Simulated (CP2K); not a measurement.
# PM6 run of C3H11NSi (SMILES CCCN[SiH3]), part 2 of 2

CP2K 2026.2. Earlier steps stand in the parts before.

### Step 3. The doublet anion, same level

Contents of job.inp:

```
&GLOBAL
  PROJECT job
  RUN_TYPE ENERGY_FORCE
  PRINT_LEVEL MEDIUM
&END GLOBAL
&FORCE_EVAL
  METHOD QUICKSTEP
  &DFT
    CHARGE -1
    MULTIPLICITY 2
    UKS T
    &QS
      METHOD PM6
      EPS_DEFAULT 1.0E-10
      &SE
        &COULOMB
          CUTOFF [angstrom] 50
          RC_RANGE [angstrom] 0
        &END COULOMB
        &EXCHANGE
          CUTOFF [angstrom] 50
          RC_RANGE [angstrom] 0
        &END EXCHANGE
      &END SE
    &END QS
    &POISSON
      PERIODIC NONE
      POISSON_SOLVER ANALYTIC
    &END POISSON
    &SCF
      SCF_GUESS ATOMIC
      EPS_SCF 1.0E-07
      MAX_SCF 40
      &OT
        MINIMIZER DIIS
        PRECONDITIONER FULL_ALL
      &END OT
      &OUTER_SCF
        EPS_SCF 1.0E-07
        MAX_SCF 10
      &END OUTER_SCF
    &END SCF
    &PRINT
      &MOMENTS
        PERIODIC F
        REFERENCE COM
        MAX_MOMENT 1
      &END MOMENTS
      &MO_CUBES
        NLUMO 3
        NHOMO -1
        WRITE_CUBE F
      &END MO_CUBES
      &HIRSHFELD OFF
      &END HIRSHFELD
    &END PRINT
  &END DFT
  &SUBSYS
    &CELL
      ABC 16.9 17.3 15.1
      PERIODIC NONE
    &END CELL
    &COORD
      C      0.500630     1.796500    -0.408200
      C      1.446820     0.637580    -0.124620
      C      0.742250    -0.715630    -0.265800
      N     -0.304480    -0.885610     0.707500
      Si    -1.940420    -1.250590     0.369450
      H     -0.364340     1.739680     0.247820
      H      1.000250     2.749130    -0.247500
      H      0.152840     1.757950    -1.438000
      H      1.840160     0.726420     0.891260
      H      2.291800     0.668770    -0.815410
      H      0.294070    -0.789650    -1.258260
      H      1.487480    -1.519570    -0.173150
      H      0.042920    -0.891410     1.652220
      H     -2.111420    -2.574230    -0.250700
      H     -2.478190    -0.248950    -0.558800
      H     -2.600350    -1.200390     1.672170
    &END COORD
    &TOPOLOGY
      &CENTER_COORDINATES
      &END CENTER_COORDINATES
    &END TOPOLOGY
  &END SUBSYS
  &PRINT
    &FORCES ON
    &END FORCES
  &END PRINT
&END FORCE_EVAL
```

Started as:

```
OMP_NUM_THREADS=1 cp2k.psmp job.inp > job.out
```

The program printed:

```text
CP2K| version string:                                       CP2K version 2026.2
 CP2K| Input file name                                                   job.inp

 GLOBAL| Basis set file name                                           BASIS_SET
 GLOBAL| Potential file name                                           POTENTIAL
 GLOBAL| Coordinate file name                                      __STD_INPUT__
 GLOBAL| Method name                                                        CP2K
 GLOBAL| Project name                                                        job
 GLOBAL| Run type                                                   ENERGY_FORCE
 GLOBAL| FFT library                                                       FFTW3
 GLOBAL| Diagonalization library                                       ScaLAPACK
 GLOBAL| Global print level                                               MEDIUM
 GLOBAL| Total number of message passing processes                             1
 GLOBAL| Number of threads for this process                                    1
 GLOBAL| CPU model name                                                  UNKNOWN

 CELL| Volume [angstrom^3]:                                          4414.787000
 CELL| Vector a [angstrom]:      16.900     0.000     0.000   |a| =    16.900000
 CELL| Vector b [angstrom]:       0.000    17.300     0.000   |b| =    17.300000
 CELL| Vector c [angstrom]:       0.000     0.000    15.100   |c| =    15.100000
 CELL| Angle (b,c), alpha [degree]:                                    90.000000
 CELL| Angle (a,c), beta  [degree]:                                    90.000000
 CELL| Angle (a,b), gamma [degree]:                                    90.000000
 CELL| Numerically orthorhombic:                                             YES
 CELL| Periodicity                                                          NONE

 GENERATE|  Preliminary Number of Bonds generated:                             0
 GENERATE|  Achieved consistency in connectivity generation.

                                   2008 - 2015

 SEMIEMPIRICAL|                             Coulomb Integral cutoff/taper values
 SEMIEMPIRICAL| Cutoff [a.u.]                                             94.486
 SEMIEMPIRICAL| Taper  [a.u.]                                             94.486
 SEMIEMPIRICAL| Range  [a.u.]                                              0.000

 SEMIEMPIRICAL|                            Exchange Integral cutoff/taper values
 SEMIEMPIRICAL| Cutoff [a.u.]                                             94.486
 SEMIEMPIRICAL| Taper  [a.u.]                                             94.486
 SEMIEMPIRICAL| Range  [a.u.]                                              0.000

 ATOMIC KIND INFORMATION

  1. Atomic kind: C                                     Number of atoms:       3

     Orbital Basis Set                                             Carbon_STO-6G

       Number of orbital shell sets:                                           2
       Number of orbital shells:                                               2
       Number of primitive Cartesian functions:                               12
       Number of Cartesian basis functions:                                    4
       Number of spherical basis functions:                                    4
       Norm type:                                                              2

     AE Potential information for                                         Carbon
       Gaussian exponent of the core charge distribution:               3.373250
       Electronic configuration (s p d ...):                       2   2   0   0

  2. Atomic kind: N                                     Number of atoms:       1

     Orbital Basis Set                                           Nitrogen_STO-6G

       Number of orbital shell sets:                                           2
       Number of orbital shells:                                               2
       Number of primitive Cartesian functions:                               12
       Number of Cartesian basis functions:                                    4
       Number of spherical basis functions:                                    4
       Norm type:                                                              2

     AE Potential information for                                       Nitrogen
       Gaussian exponent of the core charge distribution:               3.555556
       Electronic configuration (s p d ...):                       2   3   0   0

  3. Atomic kind: Si                                    Number of atoms:       1

     Orbital Basis Set                                            Silicon_STO-6G

       Number of orbital shell sets:                                           3
       Number of orbital shells:                                               3
       Number of primitive Cartesian functions:                               18
       Number of Cartesian basis functions:                                   10
       Number of spherical basis functions:                                    9
       Norm type:                                                              2

     AE Potential information for                                        Silicon
       Gaussian exponent of the core charge distribution:               1.623245
       Electronic configuration (s p d ...):                       2   2   0   0

  4. Atomic kind: H                                     Number of atoms:      11

     Orbital Basis Set                                           Hydrogen_STO-6G

       Number of orbital shell sets:                                           1
       Number of orbital shells:                                               1
       Number of primitive Cartesian functions:                                6
       Number of Cartesian basis functions:                                    1
       Number of spherical basis functions:                                    1
       Norm type:                                                              2

     AE Potential information for                                       Hydrogen
       Gaussian exponent of the core charge distribution:              12.500000
       Electronic configuration (s p d ...):                       1   0   0   0

 MOLECULE KIND INFORMATION

 All atoms are their own molecule, skipping detailed information

 TOTAL NUMBERS AND MAXIMUM NUMBERS

  Total number of            - Atomic kinds:                                   4
                             - Atoms:                                         16
                             - Shell sets:                                    22
                             - Shells:                                        22
                             - Primitive Cartesian functions:                132
                             - Cartesian basis functions:                     37
                             - Spherical basis functions:                     36

  Maximum angular momentum of the orbital basis functions:                     2

 MODULE QUICKSTEP: ATOMIC COORDINATES IN ANGSTROM

   Atom Kind Element         X             Y             Z       Z(eff)     Mass
      1    1 C     6      9.104905     10.359050      7.024715   4.0000  12.0107
      2    1 C     6     10.051095      9.200130      7.308295   4.0000  12.0107
      3    1 C     6      9.346525      7.846920      7.167115   4.0000  12.0107
[... 12 lines of this table left out ...]
     16    4 H     1      6.003925      7.362160      9.105085   1.0000   1.0079

 SCF PARAMETERS         Density guess:                                    ATOMIC
                        --------------------------------------------------------
                        max_scf:                                              40
                        max_scf_history:                                       0
                        max_diis:                                              4
                        --------------------------------------------------------
                        eps_scf:                                        1.00E-07
                        eps_scf_history:                                0.00E+00
                        eps_diis:                                       0.00E+00
                        eps_eigval:                                     1.00E-05
                        --------------------------------------------------------
                        level_shift [a.u.]:                             0.000000
                        --------------------------------------------------------
                        Outer loop SCF in use
                        No variables optimised in outer loop
                        eps_scf                                         1.00E-07
                        max_scf                                               10
                        No outer loop optimization
                        step_size                                       5.00E-01

 PW_GRID| Information for grid number                                          1
 PW_GRID| Cutoff [a.u.]                                                      1.0
 PW_GRID| spherical cutoff:                                                   NO
 PW_GRID|   Bounds   1             -7       7                Points:          15
 PW_GRID|   Bounds   2             -7       7                Points:          15
 PW_GRID|   Bounds   3             -7       7                Points:          15
 PW_GRID| Volume element (a.u.^3)   8.827         Volume (a.u.^3)     29792.4598
 PW_GRID| Grid span                                                    FULLSPACE

 POISSON| Solver                                                        ANALYTIC
 POISSON| Periodicity                                                       NONE

 Extrapolation method: initial_guess

 Spin 1

 Number of electrons:                                                         17
 Number of occupied orbitals:                                                 17
 Number of molecular orbitals:                                                17

 Spin 2

 Number of electrons:                                                         16
 Number of occupied orbitals:                                                 16
 Number of molecular orbitals:                                                16

 Number of orbital functions:                                                 36
 Number of independent orbital functions:                                     36

 SCF WAVEFUNCTION OPTIMIZATION

  ----------------------------------- OT ---------------------------------------
  Minimizer      : DIIS                : direct inversion
                                         in the iterative subspace
                                         using   7 DIIS vectors
                                         safer DIIS on
  Preconditioner : FULL_ALL            : diagonalization, state selective
  Precond_solver : DEFAULT
  stepsize       :    0.15000000                  energy_gap     :    0.08000000
  eps_taylor     :   0.10000E-15                  max_taylor     :             4
  ----------------------------------- OT ---------------------------------------

  Step     Update method      Time    Convergence         Total energy    Change
  ------------------------------------------------------------------------------
     1 OT DIIS     0.15E+00    0.0     0.13392404       -20.9615846444 -2.10E+01
     2 OT DIIS     0.15E+00    0.0     0.13046357       -24.2846888765 -3.32E+00
     3 OT DIIS     0.15E+00    0.0     0.09611628       -25.6945948629 -1.41E+00
[... 36 lines of this table left out ...]
    40 OT DIIS     0.15E+00    0.0     0.00028424       -28.3007519151 -4.03E-05

  Leaving inner SCF loop after reaching    40 steps.

  Core-core repulsion energy [eV]:                           2520.51800114437219
  Core Hamiltonian energy [eV]:                             -1228.17821026988736
  Two-electron integral energy [eV]:                        -4124.88482933217801
  Electronic energy [eV]:                                   -3290.62062493597659

  Total energy [eV]:                                         -770.10262379160440

  Atomic reference energy [eV]:                               769.38576201673516
  Heat of formation [kcal/mol]:                               -16.53122655799714

  outer SCF iter =    1 RMS gradient =   0.28E-03 energy =        -28.3007519151

  ----------------------------------- OT ---------------------------------------
  Minimizer      : DIIS                : direct inversion
                                         in the iterative subspace
                                         using   7 DIIS vectors
                                         safer DIIS on
  Preconditioner : FULL_ALL            : diagonalization, state selective
  Precond_solver : DEFAULT
  stepsize       :    0.15000000                  energy_gap     :    0.08000000
  eps_taylor     :   0.10000E-15                  max_taylor     :             4
  ----------------------------------- OT ---------------------------------------

  Step     Update method      Time    Convergence         Total energy    Change
  ------------------------------------------------------------------------------
     1 OT DIIS     0.15E+00    0.0     0.00153775       -28.3007761729 -2.43E-05
     2 OT DIIS     0.15E+00    0.0     0.00122508       -28.3011544472 -3.78E-04
     3 OT DIIS     0.15E+00    0.0     0.00028721       -28.3018214361 -6.67E-04
[... 17 lines of this table left out ...]
    21 OT DIIS     0.15E+00    0.0     0.00000004       -28.3018879483 -2.17E-11

  *** SCF run converged in    21 steps ***

  Core-core repulsion energy [eV]:                           2520.51800114437219
  Core Hamiltonian energy [eV]:                             -1227.72514763523532
  Two-electron integral energy [eV]:                        -4125.85278067260788
  Electronic energy [eV]:                                   -3290.65153797153926

  Total energy [eV]:                                         -770.13353682716718

  Atomic reference energy [eV]:                               769.38576201673516
  Heat of formation [kcal/mol]:                               -17.24409814970421

  outer SCF iter =    2 RMS gradient =   0.36E-07 energy =        -28.3018879483
  outer SCF loop converged in   2 iterations or   61 steps

 POPULATION ANALYSIS

 # Atom  Element  Kind  Atomic population (alpha,beta)   Net charge  Spin moment
      1     C        1           2.220706     2.220012    -0.440718     0.000694
      2     C        1           2.137486     2.137524    -0.275011    -0.000038
      3     C        1           2.021026     2.014515    -0.035541     0.006511
[... 12 lines of this table left out ...]
     16     H        4           0.471327     0.497663     0.031010    -0.026336
 # Total charge and spin        17.000000    16.000000    -1.000000

 SE_DIPOLE| Dipole type                                             non-periodic
 SE_DIPOLE| Moment [a.u.]          -3.38470604      -1.72198051       0.33826361
 SE_DIPOLE| Moment [Debye]         -8.60306381      -4.37683747       0.85978025
 SE_DIPOLE| Derivative [a.u.]       0.00000000       0.00000000       0.00000000

 *** WARNING in qs_scf_post_se.F:140 :: Printing of MO cube files not ***
 *** implemented for Semi-Empirical method.                           ***

 ENERGY| Total FORCE_EVAL ( QS ) energy [hartree]            -28.301887948327490

 FORCES| Atomic forces [hartree/bohr]
 FORCES|   Atom     x               y               z               |f|
 FORCES|      1  8.19666753E-03  4.03057765E-03 -2.60790066E-03   9.49905578E-03
 FORCES|      2  3.59716747E-03  5.50880094E-03 -7.72299255E-04   6.62442055E-03
 FORCES|      3  6.97886304E-03 -1.40159266E-03 -7.59571238E-03   1.04097953E-02
[... 13 lines of this table left out ...]
 FORCES| Sum     1.92207361E-15 -5.55111512E-17  6.07153217E-17
 FORCES| Total atomic force                                       1.92383336E-15

 MEMORY| Estimated peak process memory [MiB]                                 140

 -------------------------------------------------------------------------------
 ----                             MULTIGRID INFO                            ----
 -------------------------------------------------------------------------------
 total grid count     :          2352              cutoff [a.u.]            1.00

 -------------------------------------------------------------------------------
 -                                                                             -
 -                                T I M I N G                                  -
 -                                                                             -
 -------------------------------------------------------------------------------
 SUBROUTINE                       CALLS  ASD         SELF TIME        TOTAL TIME
                                MAXIMUM       AVERAGE  MAXIMUM  AVERAGE  MAXIMUM
 CP2K                                 1  1.0    0.003    0.003    0.876    0.876
 qs_forces                            1  2.0    0.000    0.000    0.869    0.869
 qs_energies                          1  3.0    0.000    0.000    0.864    0.864
 scf_env_do_scf                       1  4.0    0.000    0.000    0.860    0.860
 scf_env_do_scf_inner_loop           61  5.0    0.004    0.004    0.840    0.840
 qs_scf_new_mos                      61  6.0    0.000    0.000    0.753    0.753
 qs_scf_loop_do_ot                   61  7.0    0.000    0.000    0.753    0.753
 ot_scf_mini                         61  8.0    0.001    0.001    0.714    0.714
 dbcsr_multiply_generic            2766 11.3    0.040    0.040    0.645    0.645
 ot_mini                             61  9.0    0.000    0.000    0.493    0.493
 qs_ot_get_derivative               122 10.0    0.000    0.000    0.379    0.379
 make_m2s                          5532 12.3    0.019    0.019    0.277    0.277
 qs_ot_get_derivative_diag           78 11.0    0.001    0.001    0.178    0.178
 multiply_cannon                   2766 12.3    0.104    0.104    0.177    0.177
 qs_ot_get_p                        126  8.9    0.000    0.000    0.164    0.164
 -------------------------------------------------------------------------------

 -------------------------------------------------------------------------------
```

It took 1.1 s on 1 thread of Arm Neoverse V2, shared host.

### Step 4. Summary of results

This closing draws on all 2 parts.

At PM6:

| quantity | value |
| --- | --- |
| singlet C3H11NSi: total energy | -28.30614 Eh |
| singlet C3H11NSi: dipole moment | 1.66 D |
| singlet C3H11NSi: HOMO energy | -9.33 eV |
| singlet C3H11NSi: LUMO energy | 0.31 eV |
| singlet C3H11NSi: HOMO–LUMO gap | 9.64 eV |
| singlet C3H11NSi: heat of formation at this unrelaxed shape | -19.9 kcal/mol |
| singlet C3H11NSi: largest force on an atom | 1.610 eV/Å |
| doublet anion: total energy | -28.30189 Eh |
| doublet anion: heat of formation at this unrelaxed shape | -17.2 kcal/mol |
| doublet anion: largest force on an atom | 1.255 eV/Å |
| vertical electron affinity (to the doublet anion) | -0.116 eV |

The anion lies 0.12 eV (2.7 kcal/mol) above the neutral: the electron isn't bound at this level. The largest force (singlet C3H11NSi) is 1.61 eV/Å: the shape isn't a stationary point for this species at this level.
